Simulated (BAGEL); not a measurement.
**HF/def2-SVP (density fitting with qzvpp-jkfit) run of CH3BFNS (SMILES [H]/N=C(\F)BS)**

What is the vertical ionisation energy of CH3BFNS at HF/def2-SVP (density fitting with qzvpp-jkfit)? 

Program for the calculation: BAGEL 1.2.2.

3 further runs of the same task are left out: 3 that didn't finish.

## (1) The structure to begin with

CH3BFNS has 8 atoms, charge 0, and is taken as a singlet. As SMILES, `[H]/N=C(\F)BS`. Geometry: relaxed at PBE0-D4/def2-TZVP. This is one conformer, not always the lowest.

Bond lengths: N1–C2 1.252 Å, C2–F3 1.354 Å, C2–B4 1.579 Å, B4–S5 1.755 Å, N1–H6 1.020 Å, B4–H7 1.189 Å, S5–H8 1.350 Å. Angles: N1–C2–F3 121.1°, N1–C2–B4 124.6°, F3–C2–B4 114.2°, C2–B4–S5 119.6°, C2–N1–H6 112.6°, C2–B4–H7 121.4°, S5–B4–H7 119.1°, B4–S5–H8 95.5°.

## (2) The energy at HF/def2-SVP (density fitting with qzvpp-jkfit)

Contents of input.json:

```json
{ "bagel" : [

{
  "title" : "molecule",
  "basis" : "svp",
  "df_basis" : "qzvpp-jkfit",
  "angstrom" : true,
  "geometry" : [
    { "atom" : "N", "xyz" : [      -0.609500,       1.141200,       0.549300 ] },
    { "atom" : "C", "xyz" : [       0.366200,       0.358100,       0.495800 ] },
    { "atom" : "F", "xyz" : [       1.453300,       0.539900,       1.282800 ] },
    { "atom" : "B", "xyz" : [       0.458400,      -0.897500,      -0.457500 ] },
    { "atom" : "S", "xyz" : [      -0.874300,      -1.263500,      -1.539900 ] },
    { "atom" : "H", "xyz" : [      -0.474800,       1.889400,       1.229400 ] },
    { "atom" : "H", "xyz" : [       1.414400,      -1.604000,      -0.459200 ] },
    { "atom" : "H", "xyz" : [      -1.641600,      -0.220700,      -1.156700 ] }
  ]
},

{
  "title" : "hf"
},

{
  "title" : "print",
  "file" : "orbitals.molden",
  "orbitals" : true
}

]}
```

Started as:

```bash
$ BAGEL_NUM_THREADS=1 BAGEL input.json > input.out
```

The log of the run:

```text
* using 1 threads per process

  ===============================================================
  ===============================================================

  *** Geometry ***

  { "atom" : "N", "xyz" : [     -1.151788,      2.156555,      1.038027 ] },
  { "atom" : "C", "xyz" : [      0.692018,      0.676711,      0.936926 ] },
  { "atom" : "F", "xyz" : [      2.746339,      1.020263,      2.424141 ] },
  { "atom" : "B", "xyz" : [      0.866250,     -1.696029,     -0.864550 ] },
  { "atom" : "S", "xyz" : [     -1.652188,     -2.387669,     -2.909989 ] },
  { "atom" : "H", "xyz" : [     -0.897242,      3.570449,      2.323229 ] },
  { "atom" : "H", "xyz" : [      2.672829,     -3.031121,     -0.867762 ] },
  { "atom" : "H", "xyz" : [     -3.102174,     -0.417063,     -2.185846 ] },

  Number of auxiliary basis functions:      486

  Since a DF basis is specified, we compute 2- and 3-index integrals:
    o Being stored without compression. Storage requirement is 0.031 GB

  Number of basis functions:       89
  Number of electrons      :       46

    * METHOD: MOLECULE                             0.22

  *** RHF ***

  === Nuclear Repulsion ===
   191.0680061809

      * DIIS with orbital gradients will be used.

  === RHF iteration (svp) ===
      0       -615.26632020          0.01501527           0.08
      1       -615.39056012          0.00902669           0.08
      2       -615.43189098          0.00165665           0.08
      3       -615.43465567          0.00060820           0.08
      4       -615.43499065          0.00020116           0.08
      5       -615.43506799          0.00010910           0.08
      6       -615.43508297          0.00004724           0.08
      7       -615.43508681          0.00001219           0.08
      8       -615.43508697          0.00000453           0.08
      9       -615.43508699          0.00000214           0.08
     10       -615.43508699          0.00000062           0.08
     11       -615.43508699          0.00000023           0.08
     12       -615.43508699          0.00000012           0.08
     13       -615.43508699          0.00000005           0.08
     14       -615.43508699          0.00000002           0.09
     15       -615.43508699          0.00000001           0.09
    * SCF iteration converged.

    * Permanent dipole moment:
           (    0.100186,    -0.238065,    -0.131655) a.u.

    * METHOD: HF                                   1.53

    * METHOD: PRINT                                0.01

  ===============================================================
```

It took 2 s on 1 thread of Arm Neoverse V2, shared host; peak memory 0.12 GiB.

## (3) The doublet cation

Contents of input.json:

```json
{ "bagel": [

{
  "title": "molecule",
  "basis": "svp",
  "df_basis": "qzvpp-jkfit",
  "angstrom": "true",
  "geometry": [
    { "atom": "N", "xyz": [      -0.609500,       1.141200,       0.549300 ] },
    { "atom": "C", "xyz": [       0.366200,       0.358100,       0.495800 ] },
    { "atom": "F", "xyz": [       1.453300,       0.539900,       1.282800 ] },
    { "atom": "B", "xyz": [       0.458400,      -0.897500,      -0.457500 ] },
    { "atom": "S", "xyz": [      -0.874300,      -1.263500,      -1.539900 ] },
    { "atom": "H", "xyz": [      -0.474800,       1.889400,       1.229400 ] },
    { "atom": "H", "xyz": [       1.414400,      -1.604000,      -0.459200 ] },
    { "atom": "H", "xyz": [      -1.641600,      -0.220700,      -1.156700 ] }
  ]
},

{
  "title": "rohf",
  "charge": 1,
  "nopen": 1
},

{
  "title": "print",
  "file": "orbitals.molden",
  "orbitals": "true"
}

]}
```

Started as:

```bash
$ BAGEL_NUM_THREADS=1 BAGEL input.json > input.out
```

The log of the run:

```text
* using 1 threads per process

  ===============================================================
  ===============================================================

  *** Geometry ***

  { "atom" : "N", "xyz" : [     -1.151788,      2.156555,      1.038027 ] },
  { "atom" : "C", "xyz" : [      0.692018,      0.676711,      0.936926 ] },
  { "atom" : "F", "xyz" : [      2.746339,      1.020263,      2.424141 ] },
  { "atom" : "B", "xyz" : [      0.866250,     -1.696029,     -0.864550 ] },
  { "atom" : "S", "xyz" : [     -1.652188,     -2.387669,     -2.909989 ] },
  { "atom" : "H", "xyz" : [     -0.897242,      3.570449,      2.323229 ] },
  { "atom" : "H", "xyz" : [      2.672829,     -3.031121,     -0.867762 ] },
  { "atom" : "H", "xyz" : [     -3.102174,     -0.417063,     -2.185846 ] },

  Number of auxiliary basis functions:      486

  Since a DF basis is specified, we compute 2- and 3-index integrals:
    o Being stored without compression. Storage requirement is 0.031 GB

  Number of basis functions:       89
  Number of electrons      :       46

    * METHOD: MOLECULE                             0.22

  *** Open-shell HF ***

  === Nuclear Repulsion ===
   191.0680061809

      * DIIS with orbital gradients will be used.

  === ROHF iteration (svp) ===
      0       -614.85970156          0.03285499           0.16
      1       -615.01086139          0.02017076           0.16
      2       -615.04756905          0.01308167           0.16
      3       -615.07062747          0.00164173           0.16
      4       -615.07180944          0.00075309           0.16
      5       -615.07213401          0.00030925           0.16
      6       -615.07219632          0.00011201           0.16
      7       -615.07220912          0.00004194           0.16
      8       -615.07221200          0.00000764           0.16
      9       -615.07221310          0.00000479           0.16
     10       -615.07221300          0.00000168           0.16
     11       -615.07221306          0.00000089           0.16
     12       -615.07221301          0.00000039           0.16
     13       -615.07221300          0.00000018           0.16
     14       -615.07221299          0.00000008           0.16
     15       -615.07221299          0.00000006           0.16
     16       -615.07221299          0.00000005           0.16
     17       -615.07221299          0.00000004           0.16
     18       -615.07221299          0.00000002           0.16
     19       -615.07221299          0.00000001           0.16
    * SCF iteration converged.

    * S^2 (ROHF) is 0.7500

    * Permanent dipole moment:
           (    1.068125,     0.973693,     1.413293) a.u.

    * METHOD: ROHF                                 3.39

    * METHOD: PRINT                                0.01

  ===============================================================
```

Run time: 3.9 s. Hardware: 1 thread of Arm Neoverse V2, shared host; peak memory 0.12 GiB.

## (4) What came out

At HF/def2-SVP (density fitting with qzvpp-jkfit):

| quantity | value |
| --- | --- |
| singlet CH3BFNS: total energy | -615.43509 Eh |
| singlet CH3BFNS: dipole moment | 0.74 D |
| singlet CH3BFNS: HOMO energy | -11.00 eV |
| singlet CH3BFNS: LUMO energy | 1.40 eV |
| singlet CH3BFNS: HOMO–LUMO gap | 12.40 eV |
| doublet cation: total energy | -615.07221 Eh |
| doublet cation: ⟨S²⟩ | 0.750 |
| vertical ionisation energy (to the doublet cation) | 9.874 eV |

In words: Removing an electron at fixed nuclei costs 9.87 eV (953 kJ/mol). −ε(HOMO) before ionisation, 11.00 eV, is 1.13 eV above this ionisation energy.
